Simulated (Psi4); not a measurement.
**CH4FGeN (SMILES [H]/N=[C](/F)[GeH3]): TPSSh/6-31G(d) (spherical functions)**

What is the vertical singlet–triplet gap of CH4FGeN at TPSSh/6-31G* (spherical functions)? 

The results are computed with Psi4 1.11.

## Step 1: Starting point

The species is CH4FGeN (8 atoms), meant as a singlet with charge 0. SMILES: `[H]/N=[C](/F)[GeH3]`. The shape is that of a PBE0-D4/def2-TZVP optimisation.

Bond lengths: N1–C2 1.246 Å, C2–F3 1.346 Å, C2–Ge4 1.978 Å, N1–H5 1.016 Å, Ge4–H6 1.532 Å, Ge4–H7 1.534 Å, Ge4–H8 1.532 Å. Angles: N1–C2–F3 117.4°, N1–C2–Ge4 131.1°, F3–C2–Ge4 111.5°, C2–N1–H5 111.2°, C2–Ge4–H6 108.9°, C2–Ge4–H7 106.6°, C2–Ge4–H8 108.9°, H6–Ge4–H7 111.0°, H6–Ge4–H8 110.4°, H7–Ge4–H8 111.0°.

## Step 2: A single-point energy at TPSSh/6-31G(d) (spherical functions)

Contents of job.dat:

```
memory 2200 MB

molecule mol {
  0 1
  N      1.895900     0.222300    -0.348500
  C      0.908100     0.027300     0.385600
  F      1.137400    -0.127100     1.702400
  Ge    -1.019900    -0.103800    -0.035500
  H      1.617200     0.325400    -1.319900
  H     -1.766200     1.006900     0.710300
  H     -1.149700     0.071600    -1.553900
  H     -1.530700    -1.479600     0.403700
  units angstrom
  symmetry c1
}

set globals {
  reference rks
  puream true
  e_convergence 1e-09
  d_convergence 1e-08
  scf_type pk
  dft_radial_points 99
  dft_spherical_points 590
}

e, wfn = energy("tpssh/6-31G*", return_wfn=True)
oeprop(wfn, "WIBERG_LOWDIN_INDICES", "DIPOLE", "MAYER_INDICES")
```

Started as:

```console
psi4 job.dat job.out -n 1
```

job.out:

```text
[...]
  Running in c1 symmetry.
[...]
  Nuclear repulsion =  257.992179624617791
[...]
  Multiplicity = 1
[...]
  Nalpha       = 29
  Nbeta        = 29
[...]
    Number of basis functions: 82
[...]
   @RKS iter   1: -2270.08830495459233   -1.71041e+00   3.43608e-02 ADIIS/DIIS
[...]
   @RKS iter  12: -2271.75237934288270   -1.36424e-12   6.71754e-09 DIIS
[...]
    Orbital Energies [Eh]
    ---------------------
    Doubly Occupied:
       1A   -398.473571     2A    -49.624262     3A    -44.119090
       4A    -44.118753     5A    -44.118709     6A    -24.622423
       7A    -14.261429     8A    -10.237412     9A     -6.188513
      10A     -4.353781    11A     -4.352971    12A     -4.352723
      13A     -1.198999    14A     -1.169270    15A     -1.168733
      16A     -1.168669    17A     -1.166592    18A     -1.166518
      19A     -0.895431    20A     -0.611931    21A     -0.565286
      22A     -0.488461    23A     -0.443348    24A     -0.437072
      25A     -0.366560    26A     -0.353493    27A     -0.340034
      28A     -0.298159    29A     -0.260947
[...]
  @RKS Final Energy: -2271.75237934288270
   => Energetics <=
    Nuclear Repulsion Energy =            257.9921796246177905
    One-Electron Energy =               -3674.3510744618765784
    Two-Electron Energy =                1237.8048784966699714
    DFT Exchange-Correlation Energy =     -93.1983630022937035
    Empirical Dispersion Energy =           0.0000000000000000
    VV10 Nonlocal Energy =                  0.0000000000000000
    Total Energy =                      -2271.7523793428827048
[...]
 Multipole Moments:
 ------------------------------------------------------------------------------------
     Multipole            Electronic (a.u.)      Nuclear  (a.u.)        Total (a.u.)
 ------------------------------------------------------------------------------------
 L = 1.  Multiply by 2.5417464519 to convert [e a0] to [Debye]
 Dipole X            :         -5.7231922            4.8042873           -0.9189049
 Dipole Y            :         -0.6715747            0.6620271           -0.0095476
 Dipole Z            :          0.8452578           -1.4420851           -0.5968274
 Magnitude           :                                                    1.0957555
[...]
```

It took 25 s on 1 thread of Intel Xeon 6975P-C (Granite Rapids), shared host; peak memory 1.3 GiB.

## Step 3: The triplet: energy and forces at UTPSSh/6-31G(d) (spherical functions)

Contents of ch4fgen.xyz:

```xyz
8
CH4FGeN
N      1.895900     0.222300    -0.348500
C      0.908100     0.027300     0.385600
F      1.137400    -0.127100     1.702400
Ge    -1.019900    -0.103800    -0.035500
H      1.617200     0.325400    -1.319900
H     -1.766200     1.006900     0.710300
H     -1.149700     0.071600    -1.553900
H     -1.530700    -1.479600     0.403700
```

Contents of ch4fgen.py:

```python
import psi4

psi4.set_memory('2200 MB')
psi4.set_num_threads(1)
psi4.set_output_file('run.log', False)

with open('ch4fgen.xyz') as f:
    atoms = ''.join(f.readlines()[2:])
geom = psi4.geometry('0 3\n' + atoms + 'symmetry c1\nno_reorient\nno_com')

psi4.set_options({
    'reference': 'uks',
    'puream': True,
    'e_convergence': 1e-09,
    'd_convergence': 1e-08,
    'scf_type': 'pk',
    'dft_radial_points': 99,
    'dft_spherical_points': 590,
    'maxiter': 100,
})

energy_value, wavefunction = psi4.gradient("tpssh/6-31G*", molecule=geom, return_wfn=True)
print('gradient / Eh bohr^-1')
print(energy_value.np.round(6))
print(f'energy = {wavefunction.energy():.10f} Eh')
```

Started as:

```console
python ch4fgen.py
```

run.log (excerpt; [...] marks lines left out):

```text
[...]
  Running in c1 symmetry.
[...]
  Nuclear repulsion =  257.992179624617791
[...]
  Multiplicity = 3
[...]
  Nalpha       = 30
  Nbeta        = 28
[...]
    Number of basis functions: 82
[...]
   @UKS iter   1: -2269.94727854566327   -1.56939e+00   3.40885e-02 ADIIS/DIIS
[...]
   @UKS iter  18: -2271.57423519347049   -9.54969e-12   5.45387e-09 DIIS
[...]
   @S^2 Observed:                2.006475285E+00
[...]
  @UKS Final Energy: -2271.57423519347049
   => Energetics <=
    Nuclear Repulsion Energy =            257.9921796246177905
    One-Electron Energy =               -3674.2935381172342204
    Two-Electron Energy =                1237.9489203480452488
    DFT Exchange-Correlation Energy =     -93.2217970488990488
    Empirical Dispersion Energy =           0.0000000000000000
    VV10 Nonlocal Energy =                  0.0000000000000000
    Total Energy =                      -2271.5742351934704857
  UHF NO Occupations:
  HONO-2 :   28  A 1.9983388
  HONO-1 :   29  A 1.0000000
[...]
 Multipole Moments:
 ------------------------------------------------------------------------------------
     Multipole            Electronic (a.u.)      Nuclear  (a.u.)        Total (a.u.)
 ------------------------------------------------------------------------------------
 L = 1.  Multiply by 2.5417464519 to convert [e a0] to [Debye]
 Dipole X            :         11.8441037          -12.3015502           -0.4574464
 Dipole Y            :          5.3867092           -5.3314843            0.0552249
 Dipole Z            :        -23.9904120           23.2434424           -0.7469696
 Magnitude           :                                                    0.8776506
[...]
  -Total Gradient:
     Atom            X                  Y                   Z
    ------   -----------------  -----------------  -----------------
       1       -0.062914958762    -0.020908606892     0.109612539378
       2        0.098250682066     0.022311211097    -0.093220229642
       3        0.005026517641     0.004356983634    -0.029004989786
       4       -0.019686574110    -0.002713147706     0.006368696954
       5       -0.029082099122    -0.004336015140     0.011327806363
       6        0.004477452119    -0.003061461680    -0.003908858652
       7        0.000435407547    -0.000246909535     0.001857206113
       8        0.003508923234     0.004597077988    -0.003015089387
[...]
```

On the terminal:

```text
gradient / Eh bohr^-1
[[-0.062915 -0.020909  0.109613]
 [ 0.098251  0.022311 -0.09322 ]
 [ 0.005027  0.004357 -0.029005]
 [-0.019687 -0.002713  0.006369]
 [-0.029082 -0.004336  0.011328]
 [ 0.004477 -0.003061 -0.003909]
 [ 0.000435 -0.000247  0.001857]
 [ 0.003509  0.004597 -0.003015]]
energy = -2271.5742351935 Eh
```

It took 58 s on 1 thread of Intel Xeon 6975P-C (Granite Rapids), shared host; peak memory 1.3 GiB.

## Step 4: Outcome

Level: TPSSh/6-31G* (spherical functions).

| quantity | value |
| --- | --- |
| singlet: total energy | -2271.75238 Eh |
| singlet: dipole moment | 2.79 D |
| singlet: HOMO energy | -7.10 eV |
| singlet: LUMO energy | -0.71 eV |
| singlet: HOMO–LUMO gap | 6.39 eV |
| triplet: total energy | -2271.57424 Eh |
| triplet: dipole moment | 2.23 D |
| triplet: HOMO energy (highest over α and β) | -2.26 eV |
| triplet: ⟨S²⟩ | 2.006 |
| triplet: largest force on an atom | 7.058 eV/Å |
| vertical energy of the triplet above the singlet | 4.848 eV |

In words: At this shape the triplet lies 4.85 eV (112 kcal/mol) above the singlet.
